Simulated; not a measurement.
# Ni3Ge: one candidate structure, part 2 of 2

Aim: relax Ni3Ge from this start, Cu3Pd type (P4/mmm, No. 123), and see where it ends.

DFT PBE, scalar-relativistic, plane waves, PAW. The steps go on from the part before.

## Step 4: Relaxing cell and atoms

File input.yaml:

```yaml
crystal:
  lattice:
    - [3.5776825496, 0.0, 0.0]
    - [0.0, 3.5776825496, 0.0]
    - [0.0, 0.0, 3.5776825496]
  atoms:
    - { symbol: Ni, position: [0.0, 0.5, 0.5] }
    - { symbol: Ni, position: [0.5, 0.0, 0.5] }
    - { symbol: Ni, position: [0.5, 0.5, 0.0] }
    - { symbol: Ge, position: [0.0, 0.0, 0.0] }
basis:
  ecutwfc: 420
kpoints:
  mp_grid: { grid: [14, 14, 14] }
hamiltonian:
  xc: pbe
scf:
  occupations: { method: gaussian, width: 0.1 }
output:
  forces: true
  stress: true
  eigenvalues: true
  write_density: true
  write_potential: true
  elf: true
  volumetric_format: npy
relax:
  adjacent_minimum: "off"
  f_tol: 0.01
  max_steps: 80
  cell: { stress_tol: 0.05 }
```

On the command line:

```console
> dft run input.yaml --threads 1 --pin off --max-ram 2560MiB --backend cpu --events-out ev --progress --plain --runs-dir out
```

Log, shortened:

```text
Warning: RAYON_NUM_THREADS=1 ignored (pool sized by the plan → 1); use --threads N
[...]
Pseudopotentials: kind: paw
Pseudopotential: Ni, paw, valence charge 18, recommended cutoff 420 eV (normal), Ni.paw
Pseudopotential: Ge, paw, valence charge 14, recommended cutoff 420 eV (normal), Ge.paw
Functional definition: PBE
[...]
Crystal: 4 atoms, lattice volume = 45.794 Å³
Basis set: ecut = 420 eV, 895 PW (Γ), exchange–correlation on 48×48×48 points (8 copies of the dense FFT grid, shifted against one another)
Bands: 41, of which v1, the nominal top of the filled ones, is band 34 counted from 1 (33 counted from 0)
Symmetry: 48 space group operations
Space group: Pm-3m (ITA 221), of the structure as read, at distance tolerance 3.6e-5 Å
k-points: 120 of 2744
[...]
SCF iter   1: F=—  HF=-21815.290286 eV  |F-HF|=—  |Δ(HF+E_count)|=         —  Δρ=4.48e-3  dr2=8.82e-3  ethr=1.77e-3  ⟨swp⟩=5.5  Hψ=15778  notcnv=0  defer=40
[...]
  atom   1  Ni     0.00000000    -0.00000000     0.00000000
  atom   2  Ni     0.00000000    -0.00000000    -0.00000000
  atom   3  Ni     0.00000000    -0.00000000     0.00000000
  atom   4  Ge    -0.00000000     0.00000000    -0.00000000
[...]
--- Stress (GPa, compression-positive) ---
        0.036100      -0.000000      -0.000000
       -0.000000       0.036100       0.000000
        0.000000       0.000000       0.036100
  P = ⅓ Tr σ = 0.0361 GPa (0.361 kbar)
--- Band table (eV; the first three rows and the last of 120) ---
[...]
--- Relaxed structure (1 steps of the walk, 1 accepted, 1 SCFs on fresh bases) ---
  F+E_penalty+E_count = -21815.28869059 eV   max|allowed force component| = 4.286e-29 eV/Å   (the final SCF, on the basis selected at the relaxed cell)
  cell:  # Å, volume = 45.7937 Å³
    - [3.5776825496, 0.0, 0.0]
    - [0.0, 3.5776825496, 0.0]
    - [0.0, 0.0, 3.5776825496]
  atoms:
    - { symbol: Ni, position: [0.0, 0.5, 0.5] }
    - { symbol: Ni, position: [0.5, 0.0, 0.5] }
    - { symbol: Ni, position: [0.5, 0.5, 0.0] }
    - { symbol: Ge, position: [0.0, 0.0, 0.0] }
```

It took 63 s on 1 thread of an x86-64 CPU, shared host; peak memory 0.49 GiB.

The steps of the relaxation:

```
step  energy from step 1 (eV/cell)  largest force component (eV/Å)  pressure (GPa)  volume (Å³)
   1                        0.0000                          0.0000            0.04        45.79
   2                        0.0000                          0.0000            0.04        45.79
```

Step 1 is the start. Step 2 repeats the geometry before it on a plane-wave basis chosen anew for that cell, so its energy need not be comparable with the rows above.

|  | before | after | change |
| --- | --- | --- | --- |
| a (Å) | 3.578 | 3.578 | 0.0 % |
| b (Å) | 3.578 | 3.578 | 0.0 % |
| c (Å) | 3.578 | 3.578 | 0.0 % |
| volume (Å³/atom) | 11.45 | 11.45 | 0.0 % |
| shortest distance (Å) | 2.530 | 2.530 | 0.0 % |
| space group (0.01 Å) | Pm-3m | Pm-3m | same |

The run keeps the 48 symmetry operations of the start, so it could not have lowered the symmetry.

Density in a lattice plane of the grid's cell (edges 3.58 and 3.58 Å, at 0.000 of the third edge), which holds Ni and Ge.

Values in e/Å³, 12 rows by 12 columns:
```
22.94  9.95  1.44  0.49  0.26  0.21  0.20  0.21  0.26  0.49  1.44  9.95
 2.25  1.44  0.63  0.39  0.28  0.25  0.24  0.25  0.28  0.39  0.63  1.44
 0.56  0.49  0.39  0.35  0.39  0.57  0.73  0.57  0.39  0.35  0.39  0.49
 0.24  0.26  0.28  0.39  0.82  2.54  4.14  2.54  0.82  0.39  0.28  0.26
 0.20  0.21  0.25  0.57  2.54 14.47 28.82 14.47  2.54  0.57  0.25  0.21
 0.22  0.20  0.24  0.73  4.14 28.82 60.66 28.82  4.14  0.73  0.24  0.20
 0.20  0.21  0.25  0.57  2.54 14.47 28.82 14.47  2.54  0.57  0.25  0.21
 0.24  0.26  0.28  0.39  0.82  2.54  4.14  2.54  0.82  0.39  0.28  0.26
 0.56  0.49  0.39  0.35  0.39  0.57  0.73  0.57  0.39  0.35  0.39  0.49
 2.25  1.44  0.63  0.39  0.28  0.25  0.24  0.25  0.28  0.39  0.63  1.44
22.94  9.95  1.44  0.49  0.26  0.21  0.20  0.21  0.26  0.49  1.44  9.95
56.69 22.94  2.25  0.56  0.24  0.20  0.22  0.20  0.24  0.56  2.25 22.94
```
Columns run along the first of these edges and rows up along the second, over one cell in 12 and 12 even steps from the bottom left corner. Atoms in the plane (fractional): Ni at (0.50, 0.50), Ge at (0.00, 0.00).

ELF in the same plane.

Ten even steps from ' ' (0.02) to '@' (0.73):
```
      ..::==========--::::::--==========::..    
    ..::--========----::::::----========--::..  
..::::--====++====--::::::::::--====++====--::::
----======++====--::::::::::::::--====++======--
========++====--::::::::::::::::::--====++======
============--::::::::------::::::::--==========
==========--::::::----======----::::::--========
--------::::::::--==++******++==--::::::::------
::::::::::::::::--++**##%%##**++--::::::::::::::
::::::::::::::--==++##%%@@%%##++==--::::::::::::
::::::::::::::::--++**##%%##**++--::::::::::::::
--------::::::::--==++******++==--::::::::------
==========--::::::----======----::::::--========
============--::::::::------::::::::--==========
========++====--::::::::::::::::::--====++======
----======++====--::::::::::::::--====++======--
..::::--====++====--::::::::::--====++====--::::
    ..::--========----::::::----========--::..  
      ..::==========--::::::--==========::..    
==      ::--========--::::::--========--::      
```
Columns run along the first of these edges and rows up along the second, over one cell in 24 and 20 even steps from the bottom left corner. Atoms in the plane (fractional): Ni at (0.50, 0.50), Ge at (0.00, 0.00).

Both are smooth fields of the valence electrons: close to the nuclei they are not physical.

## Step 5: Changed: dispersion d3bj, dr2_threshold 1.0e-11, chi_scale 0.1

input.yaml, as its differences from that of step 4:

```diff
@@ -16,12 +16,11 @@
   xc: pbe
+  dispersion: d3bj
 scf:
   occupations: { method: gaussian, width: 0.1 }
+  convergence: { dr2_threshold: 1.0e-11 }
+  initial_density: { chi_scale: 0.1 }
 output:
   forces: true
+  eigenvalues: true
   stress: true
-  eigenvalues: true
-  write_density: true
-  write_potential: true
-  elf: true
-  volumetric_format: npy
 relax:
```

On the command line:

```console
> dft run input.yaml --threads 1 --pin off --max-ram 2560MiB --backend cpu --events-out ev --progress --plain --runs-dir out
```

Log, shortened:

```text
Warning: RAYON_NUM_THREADS=1 ignored (pool sized by the plan → 1); use --threads N
[...]
[... 4 set-up lines as earlier in the session ...]
[...]
Crystal: 4 atoms, lattice volume = 45.794 Å³
Basis set: ecut = 420 eV, 895 PW (Γ), exchange–correlation on 48×48×48 points (8 copies of the dense FFT grid, shifted against one another)
Bands: 41, of which v1, the nominal top of the filled ones, is band 34 counted from 1 (33 counted from 0)
[... 2 set-up lines as earlier in the session ...]
k-points: 120 of 2744
[...]
SCF iter   1: F=—  HF=-21818.572781 eV  |F-HF|=—  |Δ(HF+E_count)|=         —  Δρ=1.40e-1  dr2=8.11e0  ethr=3.10e-3  ⟨swp⟩=5.3  Hψ=15492  notcnv=0  defer=39
[...]
--- Stress (GPa, compression-positive) ---
        0.018116      -0.000000      -0.000000
       -0.000000       0.018116       0.000000
       -0.000000       0.000000       0.018116
  P = ⅓ Tr σ = 0.0181 GPa (0.181 kbar)
--- Band table (eV; the first three rows and the last of 120) ---
[...]
--- Relaxed structure (4 steps of the walk, 4 accepted, 1 SCFs on fresh bases) ---
  F+E_penalty+E_count = -21817.21837570 eV   max|allowed force component| = 1.805e-29 eV/Å   (the final SCF, on the basis selected at the relaxed cell)
  cell:  # Å, volume = 44.2076 Å³
    - [3.535893219843473, -3.851859888774472e-34, -3.2098832406453934e-35]
    - [-6.098778157226246e-34, 3.535893219843473, -3.209883240645393e-35]
    - [-2.8888949165808534e-34, -3.209883240645393e-35, 3.535893219843473]
  atoms:
    - { symbol: Ni, position: [4.205607255783961e-37, 0.5, 0.5] }
    - { symbol: Ni, position: [0.5, -4.9065417990786005e-37, 0.5] }
    - { symbol: Ni, position: [0.5, 0.5, 3.504672713773872e-38] }
    - { symbol: Ge, position: [1.5420559938515878e-36, 1.4018690851606063e-37, 1.7523363567390451e-37] }
```

Run time: 3.1 min. Hardware: 1 thread of an x86-64 CPU, shared host; peak memory 0.48 GiB.

| run | ending | energy change | pressure (GPa) | gap (eV) | force (eV/Å) | cycles | time |
| --- | --- | --- | --- | --- | --- | --- | --- |
| step 4 | converged | 0 | 0.0 | 0.00 | 0.00 | - | 63 s |
| variant | converged | -482.4 meV/atom (offset of the dispersion model) | 0.0 | 0.00 | 0.00 | - | 3.1 min |

Changing the dispersion term, convergence setting and start moves the energy by -482.4 meV/atom, and the final volume goes from 45.79 to 44.21 Å³. The dispersion term adds attraction between atoms.

## Step 6: Results

This closing draws on all 2 parts. Changes of volume or cell count from the first structure of part 1.

Formation energies count from the elements, computed with the same settings in runs not shown here.

| quantity | value |
| --- | --- |
| cell | a = 3.578 Å, b = 3.578 Å, c = 3.578 Å, α = 90.00°, β = 90.00°, γ = 90.00° |
| space group | Pm-3m (No. 221) |
| volume | 11.45 Å³/atom |
| gap on the mesh | none (metal) |
| formation energy from the elements | -0.285 eV/atom |

The structure ended in another space group than at the start: P4/mmm to Pm-3m. With -0.28 eV/atom it lies under the elements, which doesn't yet make it stable against other compounds of them. A spin-polarised run here lost its starting moments, which speaks against magnetism, though one start doesn't rule it out.
